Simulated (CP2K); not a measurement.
# IPEA1-xTB run of C3H4OSi (SMILES O=CC#C[SiH3])

What is the vertical electron affinity of C3H4OSi at IPEA1-xTB? 

Program for the calculation: CP2K 2026.2.

2 further runs of the same task are left out: 2 set aside as unsound or not needed.

### Step 1. The structure to begin with

C3H4OSi has 9 atoms, charge 0, and is taken as a singlet. As SMILES, `O=CC#C[SiH3]`. Geometry: relaxed at GFN2-xTB.

Bond lengths: O1–C2 1.203 Å, C2–C3 1.428 Å, C3–C4 1.210 Å, C4–Si5 1.855 Å, C2–H6 1.110 Å, Si5–H7 1.462 Å, Si5–H8 1.464 Å, Si5–H9 1.463 Å. Some angles: O1–C2–C3 125.8°, C2–C3–C4 179.6°, C3–C4–Si5 179.7°, O1–C2–H6 121.8°, C3–C2–H6 112.4°, C4–Si5–H7 107.5°, C4–Si5–H8 107.2°, C4–Si5–H9 106.6°, H7–Si5–H8 111.6°, H7–Si5–H9 112.0°.

### Step 2. The energy at IPEA1-xTB

mol.inp reads:

```
&GLOBAL
   PROJECT_NAME mol
   RUN_TYPE ENERGY
   PRINT_LEVEL MEDIUM
&END GLOBAL

&FORCE_EVAL
   METHOD Quickstep
   &DFT
      &QS
         METHOD XTB
         EPS_DEFAULT 1.0E-10
         &XTB
            GFN_TYPE TBLITE
            &TBLITE
               METHOD IPEA1
            &END TBLITE
            CHECK_ATOMIC_CHARGES F
         &END XTB
      &END QS
      &POISSON
         PERIODIC NONE
         POISSON_SOLVER ANALYTIC
      &END POISSON
      # self-consistent field
      &SCF
         SCF_GUESS ATOMIC
         EPS_SCF 1.0E-06
         MAX_SCF 150
         ADDED_MOS 8
         &DIAGONALIZATION
            ALGORITHM STANDARD
         &END DIAGONALIZATION
         &MIXING
            METHOD DIRECT_P_MIXING
            ALPHA 0.4
         &END MIXING
      &END SCF
      # extra output
      &PRINT
         &MOMENTS
            PERIODIC F
            REFERENCE COM
            MAX_MOMENT 1
         &END MOMENTS
         &MO ON
            ENERGIES T
            OCCUPATION_NUMBERS T
            NDIGITS 6
            &EACH
               QS_SCF 0
            &END EACH
            ADD_LAST NUMERIC
         &END MO
         &HIRSHFELD OFF
         &END HIRSHFELD
      &END PRINT
   &END DFT
   # structure
   &SUBSYS
      # box in angstrom
      &CELL
         ABC 15.9 13.9 12.6
         PERIODIC NONE
      &END CELL
      &COORD
         SCALED T
         O    0.68705849   0.54208705   0.48692857
         C    0.62327925   0.57548921   0.45122698
         C    0.54027107   0.54035324   0.47025952
         C    0.46997862   0.51016331   0.48601270
         Si   0.36239057   0.46364604   0.51089921
         H    0.62375849   0.63922878   0.39814683
         H    0.36963082   0.36077122   0.53325317
         H    0.31294151   0.48166978   0.41496905
         H    0.32940629   0.51708417   0.60185317
      &END COORD
   &END SUBSYS
&END FORCE_EVAL
```

Launch:

```
$ OMP_NUM_THREADS=1 cp2k.psmp -i mol.inp > mol.out 2>&1
```

The program printed, shortened:

```text
CP2K| version string:                                       CP2K version 2026.2
[...]
 GLOBAL| Method name                                                        CP2K
[...]
 GLOBAL| Run type                                                         ENERGY
[...]
                             - Atoms:                                          9
[...]
                             - Spherical basis functions:                     37
[...]
 Number of electrons:                                                         26
[...]
  *** SCF run converged in    19 steps ***
[...]
  Fermi energy:                                                -0.34893132517056
[...]
 TB_DIPOLE| Moment [Debye]         -1.56918166       0.79145247      -0.74674591
 TB_DIPOLE| Derivative [a.u.]       0.00000000       0.00000000       0.00000000
[...]
 ENERGY| Total FORCE_EVAL ( QS ) energy [hartree]            -15.973821384188682
[...]
```

Wall time 0.22 s (1 thread of Arm Neoverse V2, shared host).

### Step 3. The doublet anion

calc.inp reads:

```
&FORCE_EVAL
  METHOD QUICKSTEP
  &DFT
    CHARGE -1
    MULTIPLICITY 2
    UNRESTRICTED_KOHN_SHAM T
    # Quickstep
    &QS
      METHOD XTB
      EPS_DEFAULT 1.0E-10
      &XTB
        GFN_TYPE TBLITE
        &TBLITE
          METHOD IPEA1
        &END TBLITE
        CHECK_ATOMIC_CHARGES F
      &END XTB
    &END QS
    # no periodic images
    &POISSON
      PERIODIC NONE
      POISSON_SOLVER ANALYTIC
    &END POISSON
    # self-consistent field
    &SCF
      SCF_GUESS ATOMIC
      EPS_SCF 1.0E-06
      MAX_SCF 150
      ADDED_MOS 2
      &DIAGONALIZATION
        ALGORITHM STANDARD
      &END DIAGONALIZATION
      &MIXING
        METHOD DIRECT_P_MIXING
        ALPHA 0.4
      &END MIXING
    &END SCF
    &PRINT
      &MOMENTS
        PERIODIC F
        REFERENCE COM
        MAX_MOMENT 1
      &END MOMENTS
      &MO ON
        ENERGIES T
        OCCUPATION_NUMBERS T
        NDIGITS 6
        &EACH
          QS_SCF 0
        &END EACH
        ADD_LAST NUMERIC
      &END MO
      &HIRSHFELD OFF
      &END HIRSHFELD
    &END PRINT
  &END DFT
  # structure
  &SUBSYS
    # box in angstrom
    &CELL
      ABC 15.9 13.9 12.6
      PERIODIC NONE
    &END CELL
    &COORD
      SCALED T
      O    0.68705849   0.54208705   0.48692857
      C    0.62327925   0.57548921   0.45122698
      C    0.54027107   0.54035324   0.47025952
      C    0.46997862   0.51016331   0.48601270
      Si   0.36239057   0.46364604   0.51089921
      H    0.62375849   0.63922878   0.39814683
      H    0.36963082   0.36077122   0.53325317
      H    0.31294151   0.48166978   0.41496905
      H    0.32940629   0.51708417   0.60185317
    &END COORD
  &END SUBSYS
&END FORCE_EVAL

&GLOBAL
  PROJECT_NAME calc
  RUN_TYPE ENERGY
  PRINT_LEVEL MEDIUM
&END GLOBAL
```

Launch:

```
$ OMP_NUM_THREADS=1 cp2k.psmp -i calc.inp -o calc.out
```

The program printed, shortened:

```text
CP2K| version string:                                       CP2K version 2026.2
[...]
 GLOBAL| Method name                                                        CP2K
[...]
 GLOBAL| Run type                                                         ENERGY
[...]
                             - Atoms:                                          9
[...]
                             - Spherical basis functions:                     37
[...]
 Number of electrons:                                                         14
[...]
  *** SCF run converged in    23 steps ***
[...]
  Fermi energy:                                                -0.11902702916085
[...]
 TB_DIPOLE| Moment [Debye]         -0.94722265       0.47407061      -0.49496108
 TB_DIPOLE| Derivative [a.u.]       0.00000000       0.00000000       0.00000000
[...]
 ENERGY| Total FORCE_EVAL ( QS ) energy [hartree]            -16.191658376856463
[...]
```

It took 0.26 s on 1 thread of Arm Neoverse V2, shared host.

### Step 4. Outcome

At IPEA1-xTB:

| quantity | value |
| --- | --- |
| singlet C3H4OSi: total energy | -15.97382 Eh |
| singlet C3H4OSi: dipole moment (from atomic charges alone) | 1.91 D |
| singlet C3H4OSi: HOMO energy | -12.26 eV |
| singlet C3H4OSi: LUMO energy | -8.60 eV |
| singlet C3H4OSi: HOMO–LUMO gap | 3.66 eV |
| doublet anion: total energy | -16.19166 Eh |
| doublet anion: HOMO energy (highest over α and β) | -3.35 eV |
| doublet anion: LUMO energy (lowest over α and β) | -3.12 eV |
| vertical electron affinity (to the doublet anion) | 5.928 eV |

**Reading.** At fixed nuclei the extra electron is bound by 5.93 eV (572 kJ/mol). No empirical shift is applied, and without it xTB methods put this difference several eV too high. The dipole (singlet C3H4OSi) comes from point charges on the atoms alone, without atomic dipoles, so it is partial.
